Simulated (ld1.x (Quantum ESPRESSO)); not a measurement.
# Hg: generating and testing a TM potential, part 2 of 2

Do these settings give a usable potential? It is generated, then checked for transferability, scattering, ghosts and hardness.

ld1.x (Quantum ESPRESSO) 7.5; PBE, scalar-relativistic. Step numbers count through all parts.

## 3. Transferability test

Input file Hg.test.in:

```
 &input
   title='Hg', zed=80., rel=1, dft='PBE', iswitch=2,
   config='[Xe] 4f14 5d10 6s2 6p0'
 /
 &test
   file_pseudo='Hg.UPF', nconf=8,
   configts(1)='5d10 6s2 6p0',
   configts(2)='5d10 6s1 6p0',
   configts(3)='5d10 6s0 6p0',
   configts(4)='5d9 6s0 6p0',
   configts(5)='5d10 6s0 6p1',
   configts(6)='5d8 6s0 6p0',
   configts(7)='5d9 6s2 6p1',
   configts(8)='5d10 6s1.5 6p0'
 /
```

On the command line:

```console
$ ld1.x < Hg.test.in > Hg.test.out
```

Hg.test.out, the pseudopotential blocks, each with the warnings that came before it:

```text
     ---------------------- Testing the pseudopotential ----------------------

     Hg
     scalar relativistic calculation

     atomic number is 80.00   valence charge is 12.00
     dft =PBE   lsd =0 sic =0 latt =0  beta=0.20 tr2=1.0E-14
     mesh =1279 r(mesh) =  98.78773 xmin = -7.00 dx = 0.01250

     n l     nl             e AE (Ry)        e PS (Ry)    De AE-PS (Ry)
     3 2     5D   1(10.00)       -0.72470       -0.72471        0.00001
     1 0     6S   1( 2.00)       -0.50100       -0.50100        0.00000
     2 1     6P   1( 0.00)       -0.07687       -0.07687       -0.00000

     eps = 8.1E-15  iter = 12

     Etot =  -39245.432733 Ry,  -19622.716367 Ha, -533961.314251 eV
     Etotps =   -82.596066 Ry,     -41.298033 Ha,   -1123.776726 eV

     Ekin =      56.223865 Ry,      28.111932 Ha,     764.964652 eV
     Encl =    -197.676008 Ry,     -98.838004 Ha,   -2689.519107 eV
     Ehrt =      77.875816 Ry,      38.937908 Ha,    1059.554452 eV
     Ecxc =     -11.828601 Ry,      -5.914300 Ha,    -160.936310 eV
     Epseu=      -7.191138 Ry,      -3.595569 Ha,     -97.840412 eV

     ---------------------- End of pseudopotential test ----------------------

     ---------------------- Testing the pseudopotential ----------------------

     Hg
     scalar relativistic calculation

     atomic number is 80.00   valence charge is 12.00
     dft =PBE   lsd =0 sic =0 latt =0  beta=0.20 tr2=1.0E-14
     mesh =1279 r(mesh) =  98.78773 xmin = -7.00 dx = 0.01250

     n l     nl             e AE (Ry)        e PS (Ry)    De AE-PS (Ry)
     3 2     5D   1(10.00)       -1.38485       -1.38289       -0.00197
     1 0     6S   1( 1.00)       -1.08135       -1.08109       -0.00026
     2 1     6P   1( 0.00)       -0.54743       -0.54873        0.00130

     eps = 6.7E-15  iter = 31

     Etot =  -39244.647215 Ry,  -19622.323607 Ha, -533950.626722 eV
     Etotps =   -81.810300 Ry,     -40.905150 Ha,   -1113.085842 eV
     dEtot_ae =       0.785519 Ry
     dEtot_ps =       0.785765 Ry,   Delta E=      -0.000247 Ry

     Ekin =      56.984219 Ry,      28.492109 Ha,     775.309791 eV
     Encl =    -189.859945 Ry,     -94.929973 Ha,   -2583.176153 eV
     Ehrt =      70.275220 Ry,      35.137610 Ha,     956.143076 eV
     Ecxc =     -11.341332 Ry,      -5.670666 Ha,    -154.306679 eV
     Epseu=      -7.868462 Ry,      -3.934231 Ha,    -107.055878 eV

     ---------------------- End of pseudopotential test ----------------------

     ---------------------- Testing the pseudopotential ----------------------

     Hg
     scalar relativistic calculation

     atomic number is 80.00   valence charge is 12.00
     dft =PBE   lsd =0 sic =0 latt =0  beta=0.20 tr2=1.0E-14
     mesh =1279 r(mesh) =  98.78773 xmin = -7.00 dx = 0.01250

     n l     nl             e AE (Ry)        e PS (Ry)    De AE-PS (Ry)
     3 2     5D   1(10.00)       -2.11540       -2.10940       -0.00600  !
     1 0     6S   1( 0.00)       -1.71684       -1.71444       -0.00239
     2 1     6P   1( 0.00)       -1.09195       -1.10174        0.00979  !

     eps = 3.8E-15  iter =  7

     Etot =  -39243.252559 Ry,  -19621.626280 Ha, -533931.651472 eV
     Etotps =   -80.416248 Ry,     -40.208124 Ha,   -1094.118788 eV
     dEtot_ae =       2.180174 Ry
     dEtot_ps =       2.179818 Ry,   Delta E=       0.000356 Ry

     Ekin =      57.804811 Ry,      28.902406 Ha,     786.474526 eV
     Encl =    -181.153168 Ry,     -90.576584 Ha,   -2464.714406 eV
     Ehrt =      62.531700 Ry,      31.265850 Ha,     850.787120 eV
     Ecxc =     -10.811418 Ry,      -5.405709 Ha,    -147.096839 eV
     Epseu=      -8.788173 Ry,      -4.394087 Ha,    -119.569190 eV

     ---------------------- End of pseudopotential test ----------------------

     Warning: n=1, l=0 expected 0 nodes, found 1
     Warning: n=2, l=1 expected 0 nodes, found 1
     ---------------------- Testing the pseudopotential ----------------------

     Hg
     scalar relativistic calculation

     atomic number is 80.00   valence charge is 12.00
     dft =PBE   lsd =0 sic =0 latt =0  beta=0.20 tr2=1.0E-14
     mesh =1279 r(mesh) =  98.78773 xmin = -7.00 dx = 0.01250

     n l     nl             e AE (Ry)        e PS (Ry)    De AE-PS (Ry)
     3 2     5D   1( 9.00)       -3.12207       -3.11981       -0.00226
     1 0     6S   1( 0.00)       -2.51028       -2.51028        0.00000
     2 1     6P   1( 0.00)       -1.77067       -1.93045        0.15978  !

     eps = 1.8E-15  iter =  7

     Etot =  -39240.641436 Ry,  -19620.320718 Ha, -533896.125329 eV
     Etotps =   -77.808980 Ry,     -38.904490 Ha,   -1058.645102 eV
     dEtot_ae =       4.791297 Ry
     dEtot_ps =       4.787086 Ry,   Delta E=       0.004211 Ry

     Ekin =      55.258694 Ry,      27.629347 Ha,     751.832834 eV
     Encl =    -167.359097 Ry,     -83.679549 Ha,   -2277.036518 eV
     Ehrt =      52.635437 Ry,      26.317719 Ha,     716.141607 eV
     Ecxc =      -9.814864 Ry,      -4.907432 Ha,    -133.538026 eV
     Epseu=      -8.529150 Ry,      -4.264575 Ha,    -116.044998 eV

     ---------------------- End of pseudopotential test ----------------------

     ---------------------- Testing the pseudopotential ----------------------

     Hg
     scalar relativistic calculation

     atomic number is 80.00   valence charge is 12.00
     dft =PBE   lsd =0 sic =0 latt =0  beta=0.20 tr2=1.0E-14
     mesh =1279 r(mesh) =  98.78773 xmin = -7.00 dx = 0.01250

     n l     nl             e AE (Ry)        e PS (Ry)    De AE-PS (Ry)
     3 2     5D   1(10.00)       -1.51465       -1.50094       -0.01371  !
     1 0     6S   1( 0.00)       -1.17228       -1.16559       -0.00670  !
     2 1     6P   1( 1.00)       -0.61591       -0.61470       -0.00121

     eps = 7.1E-15  iter = 17

     Etot =  -39244.102581 Ry,  -19622.051290 Ha, -533943.216602 eV
     Etotps =   -81.268844 Ry,     -40.634422 Ha,   -1105.718950 eV
     dEtot_ae =       1.330153 Ry
     dEtot_ps =       1.327222 Ry,   Delta E=       0.002931 Ry

     Ekin =      57.594233 Ry,      28.797117 Ha,     783.609466 eV
     Encl =    -188.450887 Ry,     -94.225444 Ha,   -2564.004944 eV
     Ehrt =      68.962833 Ry,      34.481417 Ha,     938.287149 eV
     Ecxc =     -11.179355 Ry,      -5.589677 Ha,    -152.102872 eV
     Epseu=      -8.195668 Ry,      -4.097834 Ha,    -111.507749 eV

     ---------------------- End of pseudopotential test ----------------------

     ---------------------- Testing the pseudopotential ----------------------

     Hg
     scalar relativistic calculation

     atomic number is 80.00   valence charge is 12.00
     dft =PBE   lsd =0 sic =0 latt =0  beta=0.20 tr2=1.0E-14
     mesh =1279 r(mesh) =  98.78773 xmin = -7.00 dx = 0.01250

     n l     nl             e AE (Ry)        e PS (Ry)    De AE-PS (Ry)
     3 2     5D   1( 8.00)       -4.20591       -4.21170        0.00579  !
     1 0     6S   1( 0.00)       -3.36327       -3.36327        0.00000
     2 1     6P   1( 0.00)       -2.51656       -3.08498        0.56842  !

     eps = 8.6E-17  iter =  7

     Etot =  -39236.984425 Ry,  -19618.492212 Ha, -533846.369154 eV
     Etotps =   -74.149496 Ry,     -37.074748 Ha,   -1008.855294 eV
     dEtot_ae =       8.448309 Ry
     dEtot_ps =       8.446569 Ry,   Delta E=       0.001739 Ry

     Ekin =      51.961000 Ry,      25.980500 Ha,     706.965420 eV
     Encl =    -152.266887 Ry,     -76.133443 Ha,   -2071.696534 eV
     Ehrt =      43.030996 Ry,      21.515498 Ha,     585.466520 eV
     Ecxc =      -8.731634 Ry,      -4.365817 Ha,    -118.799928 eV
     Epseu=      -8.142972 Ry,      -4.071486 Ha,    -110.790772 eV

     ---------------------- End of pseudopotential test ----------------------

     ---------------------- Testing the pseudopotential ----------------------

     Hg
     scalar relativistic calculation

     atomic number is 80.00   valence charge is 12.00
     dft =PBE   lsd =0 sic =0 latt =0  beta=0.20 tr2=1.0E-14
     mesh =1279 r(mesh) =  98.78773 xmin = -7.00 dx = 0.01250

     n l     nl             e AE (Ry)        e PS (Ry)    De AE-PS (Ry)
     3 2     5D   1( 9.00)       -1.05159       -1.04959       -0.00200
     1 0     6S   1( 2.00)       -0.68137       -0.67468       -0.00669  !
     2 1     6P   1( 1.00)       -0.17516       -0.17376       -0.00140

     eps = 8.6E-15  iter = 30

     Etot =  -39244.670417 Ry,  -19622.335208 Ha, -533950.942405 eV
     Etotps =   -81.831934 Ry,     -40.915967 Ha,   -1113.380180 eV
     dEtot_ae =       0.762317 Ry
     dEtot_ps =       0.764132 Ry,   Delta E=      -0.001815 Ry

     Ekin =      53.977668 Ry,      26.988834 Ha,     734.403590 eV
     Encl =    -192.384171 Ry,     -96.192085 Ha,   -2617.519986 eV
     Ehrt =      74.237994 Ry,      37.118997 Ha,    1010.059364 eV
     Ecxc =     -11.328430 Ry,      -5.664215 Ha,    -154.131142 eV
     Epseu=      -6.334996 Ry,      -3.167498 Ha,     -86.192007 eV

     ---------------------- End of pseudopotential test ----------------------

     ---------------------- Testing the pseudopotential ----------------------

     Hg
     scalar relativistic calculation

     atomic number is 80.00   valence charge is 12.00
     dft =PBE   lsd =0 sic =0 latt =0  beta=0.20 tr2=1.0E-14
     mesh =1279 r(mesh) =  98.78773 xmin = -7.00 dx = 0.01250

     n l     nl             e AE (Ry)        e PS (Ry)    De AE-PS (Ry)
     3 2     5D   1(10.00)       -1.04467       -1.04386       -0.00080
     1 0     6S   1( 1.50)       -0.78314       -0.78314       -0.00000
     2 1     6P   1( 0.00)       -0.29976       -0.30003        0.00026

     eps = 1.0E-14  iter = 27

     Etot =  -39245.112551 Ry,  -19622.556276 Ha, -533956.957948 eV
     Etotps =   -82.275762 Ry,     -41.137881 Ha,   -1119.418765 eV
     dEtot_ae =       0.320182 Ry
     dEtot_ps =       0.320304 Ry,   Delta E=      -0.000122 Ry

     Ekin =      56.592315 Ry,      28.296158 Ha,     769.977671 eV
     Encl =    -193.894204 Ry,     -96.947102 Ha,   -2638.065036 eV
     Ehrt =      74.116592 Ry,      37.058296 Ha,    1008.407605 eV
     Ecxc =     -11.592529 Ry,      -5.796264 Ha,    -157.724390 eV
     Epseu=      -7.497936 Ry,      -3.748968 Ha,    -102.014616 eV

     ---------------------- End of pseudopotential test ----------------------
```

Excitation and ionisation energies from 5d10 6s2 6p0, with the error of the potential. A star marks tests that logged a warning.

| valence configuration | charge | ΔE all-electron (eV) | error AE − PS (meV) |
| --- | --- | --- | --- |
| 5d10 6s1 6p0 | +1 | 10.688 | -3.4 |
| 5d10 6s0 6p0 | +2 | 29.663 | +4.8 |
| 5d9 6s0 6p0 * | +3 | 65.189 | +57 |
| 5d10 6s0 6p1 | +1 | 18.098 | +40 |
| 5d8 6s0 6p0 | +4 | 114.945 | +24 |
| 5d9 6s2 6p1 | 0 | 10.372 | -25 |
| 5d10 6s1.5 6p0 | +0.5 | 4.356 | -1.7 |

## 4. Scattering by logarithmic derivatives

Taken from the files of the generation run. The phase is arctan(r·u′/u) with u = r·R, unwrapped, with energies in Ry. A pole is an energy at which the radial function vanishes at the test radius. The pseudo phase is shifted by a multiple of π to meet the all-electron one at the reference energy. Levels narrower than the energy grid can be missing from the poles. The last column is the largest difference on the grid between −1 and +1 Ry.

```tsv
channel	radius (bohr)	reference (Ry)	poles AE	poles PS	window around the reference with phases within 0.05 rad (Ry)	largest difference near zero (rad)
s	2.55	-0.50	1.47	-2.29, 1.47	-2.2 to 4.1	0.002
p	2.55	-0.08	3.28	0.67, 3.83	below 0.3	2.330
d	2.55	-0.72	-0.42	-0.42	the whole range	0.000
```

Phases (rad) along the scan:

| E (Ry) | p AE | p PS | s AE | s PS |
| --- | --- | --- | --- | --- |
| -3.00 | 1.331 | 1.321 | 1.284 | 4.417 |
| -2.52 | 1.305 | 1.295 | 1.238 | 4.351 |
| -2.04 | 1.270 | 1.260 | 1.165 | 1.188 |
| -1.56 | 1.220 | 1.210 | 1.027 | 1.036 |
| -1.08 | 1.142 | 1.133 | 0.688 | 0.692 |
| -0.60 | 1.003 | 0.996 | -0.271 | -0.271 |
| -0.12 | 0.699 | 0.699 | -1.081 | -1.080 |
| 0.36 | -0.045 | -0.150 | -1.357 | -1.356 |
| 0.84 | -0.867 | -3.197 | -1.480 | -1.479 |
| 1.32 | -1.220 | -4.189 | -1.553 | -1.553 |
| 1.80 | -1.378 | -4.429 | -1.605 | -1.606 |
| 2.28 | -1.466 | -4.545 | -1.648 | -1.651 |
| 2.76 | -1.524 | -4.616 | -1.689 | -1.695 |
| 3.24 | -1.568 | -4.665 | -1.734 | -1.747 |
| 3.72 | -1.604 | -4.704 | -1.789 | -1.816 |
| 4.20 | -1.637 | -4.737 | -1.866 | -1.931 |
| 4.68 | -1.670 | -4.769 | -1.995 | -2.181 |

## 5. Plane-wave convergence, by spherical Bessel functions

A separate test, outside the generator: the pseudo-atom's Hamiltonian at the reference potential is diagonalised in spherical Bessel functions j_l(qr) that vanish at 20 bohr, with q² up to the cutoff.

All-electron valence levels (Ry): 6s -0.5010, 6p -0.0769, 5d -0.7247. The lowest levels of each channel (Ry) by cutoff; the last column sums, over occupied levels, occupation times the distance from the level at 400 Ry. A positive value at high cutoff is not a bound level.

```
cutoff (Ry)     s #1     s #2     p #1     d #1    f #1  Σ f·Δε (mRy)
          8  -0.4952   0.0062  -0.0760   0.0398  0.1158        7656.9
         12  -1.1352  -0.4885  -0.0764  -0.1362  0.1157        5910.0
         21  -2.2038  -0.4999  -0.0767  -0.5331  0.1157        1918.5
         30  -2.2985  -0.5007  -0.0768  -0.6752  0.1157         496.0
         40  -2.3013  -0.5009  -0.0768  -0.7203  0.1157          44.1
         50  -2.3037  -0.5010  -0.0768  -0.7245  0.1157           2.6
         70  -2.3042  -0.5010  -0.0768  -0.7246  0.1157           0.9
         90  -2.3042  -0.5010  -0.0769  -0.7247  0.1157           0.1
        400  -2.3042  -0.5010  -0.0769  -0.7247  0.1157           0.0
```

The sum stays within 10 mRy from 50 Ry and within 1 mRy from 70 Ry. The sum leaves out empty levels, which can need more. Ghost test: ghost state, bound below the all-electron valence or empty levels of the same l: s at -31.4 eV.

## 6. Summary of results

What follows sums up all 2 parts.

| quantity | value |
| --- | --- |
| cutoffs for 10 and 1 mRy, occupied levels | 50 Ry and 70 Ry |
| bound ghosts | s at -31.35 eV |
| largest test error (AE − PS) | +57 meV, for 5d9 6s0 6p0 (this test logged a warning) |
| largest phase difference near zero energy, channels read | 2.330 rad |

What this shows: It has a bound ghost (s), a state that the atom doesn't have, and that rules the file out. The worst unpolarised test, 5d9 6s0 6p0, is off by 57 meV on 65.2 eV; by total energies transferability rates as fair. That test lies far up in energy; among those under 40 eV, nearer to bonding, the largest error is 40 meV. The potential is of middling hardness: the looser tolerance needs 50 Ry. The slowest occupied level is 5d: taken alone it needs 50 Ry to come within 1 mRy, against 25 Ry for 6s. Near zero energy the largest phase difference among the channels read is 2.33 rad, in the p channel. The pseudo curves have poles with no partner nearby in the atom's: s at -2.29 Ry, p at 0.67 Ry. At positive energy that is a spurious or a displaced resonance. All of this concerns the isolated atom, not yet a solid.

Timing: the calculation behind this took 2 s (wall time) on one thread of Arm Neoverse V1. The machine was shared with other jobs, which can slow a run.
